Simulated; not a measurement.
# KSr3Mg: one candidate of a structure search, part 2 of 2

The task: take a trial cell of KSr3Mg to zero force and stress.

DFT PBE, scalar-relativistic, plane waves, PAW.

**4. Relaxation on the finer mesh**

The end of the coarse run is made exact in the group found at a tolerance of 0.06 Å and reduced to its primitive cell.

The input, input.yaml:

```yaml
crystal:
  lattice:
    - [7.8741769246, 0.0, 0.0]
    - [-3.9370884623, 6.8192372506, 0.0]
    - [0.0, 0.0, 6.8560411662]
  atoms:
    - { symbol: K, position: [0.0, 0.0, 0.0] }
    - { symbol: Sr, position: [0.5, 0.0, 0.5] }
    - { symbol: Sr, position: [0.0, 0.5, 0.5] }
    - { symbol: Sr, position: [0.5, 0.5, 0.5] }
    - { symbol: Mg, position: [0.0, 0.0, 0.5] }
basis:
  ecutwfc: 420
kpoints:
  mp_grid: { grid: [6, 6, 6] }
hamiltonian:
  xc: pbe
scf:
  occupations: { method: gaussian, width: 0.1 }
output:
  forces: true
  stress: true
  eigenvalues: true
  write_density: true
  write_potential: true
  elf: true
  volumetric_format: npy
relax:
  adjacent_minimum: "off"
  f_tol: 0.01
  max_steps: 80
  cell: { stress_tol: 0.05 }
```

The run is started by

```sh
> dft run input.yaml --threads 1 --pin off --max-ram 2560MiB --backend cpu --events-out ev --progress --plain --runs-dir out
```

The program printed, shortened:

```text
Warning: RAYON_NUM_THREADS=1 ignored (pool sized by the plan → 1); use --threads N
[...]
Pseudopotentials: kind: paw
Pseudopotential: K, paw, valence charge 9, recommended cutoff 420 eV (normal), K.paw
Pseudopotential: Sr, paw, valence charge 10, recommended cutoff 420 eV (normal), Sr.paw
Pseudopotential: Mg, paw, valence charge 10, recommended cutoff 420 eV (normal), Mg.paw
Functional definition: PBE
[...]
Crystal: 5 atoms, lattice volume = 368.141 Å³
Basis set: ecut = 420 eV, 7217 PW (Γ), exchange–correlation on 108×108×96 points (8 copies of the dense FFT grid, shifted against one another)
Bands: 30, of which v1, the nominal top of the filled ones, is band 25 counted from 1 (24 counted from 0)
Symmetry: 24 space group operations
Space group: P6/mmm (ITA 191), of the structure as read, at distance tolerance 7.2e-5 Å
k-points: 28 of 216
[...]
       -0.000000       0.003227       0.000000
        0.000000       0.000000      -0.010489
  P = ⅓ Tr σ = -0.0013 GPa (-0.013 kbar)
--- Band table (eV; the first three rows and the last of 28) ---
[...]
--- Relaxed structure (3 steps of the walk, 3 accepted, 1 SCFs on fresh bases) ---
  F+E_penalty+E_count = -14092.22389846 eV   max|allowed force component| = 2.461e-29 eV/Å   (the final SCF, on the basis selected at the relaxed cell)
  cell:  # Å, volume = 363.9472 Å³
    - [7.836147665104428, 7.0532011728437394e-34, -1.5869702638898413e-34]
    - [-3.918073832552214, 6.786302945786549, 5.069261107524334e-34]
    - [-1.381774065143222e-34, 4.298852647112246e-34, 6.843883154070288]
  atoms:
    - { symbol: K, position: [3.556643423531759e-36, -3.476772624548948e-36, 6.434446986835036e-86] }
    - { symbol: Sr, position: [0.5, 1.1417245992231118e-37, 0.5] }
    - { symbol: Sr, position: [5.551115123125783e-17, 0.5000000000000001, 0.5] }
    - { symbol: Sr, position: [0.5, 0.5000000000000001, 0.5] }
    - { symbol: Mg, position: [4.449719106829491e-36, 3.4860810988858616e-37, 0.5] }
```

It took 73 s on 1 thread of Arm Neoverse V1, shared host; peak memory 0.63 GiB.

The steps of the relaxation:

```
step  E - E(step 1) (eV/cell)  largest force component (eV/Å)  pressure (GPa)  volume (Å³)
   1                   0.0000                          0.0000           -0.08       368.14
   2                  -0.0007                          0.0000           -0.06       366.88
   3                  -0.0013                          0.0000            0.00       363.95
   4                  -0.0012                          0.0000            0.00       363.95
```

Step 1 is the start. Step 4 repeats the geometry before it on a plane-wave basis chosen anew for that cell, so its energy need not be comparable with the rows above.

|  | before | after | change |
| --- | --- | --- | --- |
| a (Å) | 7.874 | 7.836 | -0.5 % |
| b (Å) | 7.874 | 7.836 | -0.5 % |
| c (Å) | 6.856 | 6.844 | -0.2 % |
| volume (Å³/atom) | 73.63 | 72.79 | -1.1 % |
| shortest distance (Å) | 3.428 | 3.422 | -0.2 % |
| space group (0.01 Å) | P6/mmm | P6/mmm | same |

The run keeps the 24 symmetry operations of the start, so it could not have lowered the symmetry.

Density in a lattice plane of the grid's cell (edges 7.84 and 6.84 Å, at 0.000 of the third edge), which holds K and Sr and Mg.

Ten even steps from ' ' (0.01 e/Å³) to '@' (29.34 e/Å³):
```
....                                          ..
                                                
                                                
                                                
                                                
                                                
                                                
--..                                          ..
@@==                                          ==
--..                                          ..
                                                
                                                
                                                
                                                
                                                
                                                
....                                          ..
....                                          ..
```
Columns run along the first of these edges and rows up along the second, over one cell in 24 and 18 even steps from the bottom left corner. Atoms in the plane (fractional): K at (0.00, 1.00), Sr at (0.50, 0.50), Mg at (0.00, 0.50).

ELF in the same plane.

Ten even steps from ' ' (0.00) to '@' (0.87):
```
@@@@@@##::    ......................    ::##@@@@
@@@@##--      ..::::::::..::::::::..      --##@@
==--..    ..::----::::......::::----::..    ..--
      ..::--====--..          ..--====--::..    
====++++****++==..              ..==++****++++==
::::++######++--    ::++**++::    --++######++::
::....==####++::  --%%@@@@@@%%--  ::++####==....
====::..**##++....##@@%%++%%@@##....++##**..::==
::==--  ++##++..::%%@@++  ++@@%%::..++##++  --==
====::..**##++....##@@%%++%%@@##....++##**..::==
::....==####++::  --%%@@@@@@%%--  ::++####==....
::::++######++--    ::++**++::    --++######++::
====++++****++==..              ..==++****++++==
      ..::--====--..          ..--====--::..    
==--..    ..::----::::......::::----::..    ..--
@@@@##--      ..::::::::..::::::::..      --##@@
@@@@@@##::    ......................    ::##@@@@
++%%@@%%--      ..................      --%%@@%%
```
Columns run along the first of these edges and rows up along the second, over one cell in 24 and 18 even steps from the bottom left corner. Atoms in the plane (fractional): K at (0.00, 1.00), Sr at (0.50, 0.50), Mg at (0.00, 0.50).

Both are smooth fields of the valence electrons: close to the nuclei they are not physical.

The highest ELF values outside the cores: 0.76 between the atoms, 2.2 Å from Sr; 0.72 beside Mg, off the lines to its neighbours, 1.7 Å from Mg.

**5. A run with other settings**

The input, input.yaml:

```yaml
crystal:
  lattice:
    - [7.8361476651, 0.0, 0.0]
    - [-3.9180738326, 6.7863029458, 0.0]
    - [0.0, 0.0, 6.8438831541]
  atoms:
    - { symbol: K, position: [0.0, 0.0, 0.0], spin: 2.0 }
    - { symbol: Sr, position: [0.5, 0.0, 0.5] }
    - { symbol: Sr, position: [0.0, 0.5, 0.5] }
    - { symbol: Sr, position: [0.5, 0.5, 0.5] }
    - { symbol: Mg, position: [0.0, 0.0, 0.5] }
basis:
  ecutwfc: 420
kpoints:
  mp_grid: { grid: [6, 6, 6] }
hamiltonian:
  xc: pbe
scf:
  occupations: { method: gaussian, width: 0.1 }
  max_iter: 50
output:
  forces: true
  eigenvalues: true
  stress: true
```

The run is started by

```sh
> dft run input.yaml --threads 1 --pin off --max-ram 2560MiB --backend cpu --events-out ev --progress --plain --runs-dir out
```

The program printed:

```text
Error: inconsistent input (magnetization.spin_polarized): false but per-atom `spin:`, `per_species`, `initial_magnetization`, `magnetic_field`, or `spin_locking` is set
```

It took 0.03 s on 1 thread of Arm Neoverse V1, shared host; peak memory 0.03 GiB.

**6. Why it ended so**

Nothing was computed: the input was turned down at the start. The line that matters: «inconsistent input (magnetization.spin_polarized): false but per-atom `spin:`, `per_species`, `initial_magnetization`, `magnetic_field`, or `spin_locking` is set»

Starting moments are given, but spin polarisation is off.

Fix: make the spin settings agree.

**7. What came out**

This closing draws on all 2 parts. Changes of volume or cell count from the first structure of part 1.

| quantity | value |
| --- | --- |
| symmetry at the end (tolerance 0.05 Å) | space group P6/mmm (No. 191) |
| conventional cell | a = 7.836 Å, b = 7.836 Å, c = 6.844 Å, α = 90.00°, β = 90.00°, γ = 120.00° |
| volume | 72.79 Å³/atom |
| energy over the elements | +0.41 eV/atom |
| gap on the mesh | none (metal) |

**Reading.** The space group P6/mmm (No. 191) is kept, and the volume per atom grows by 135.4 % from the first guess. With a positive formation energy it can't be a ground state. No finished test with a distortion of lower symmetry is shown, so the end may be a saddle point.
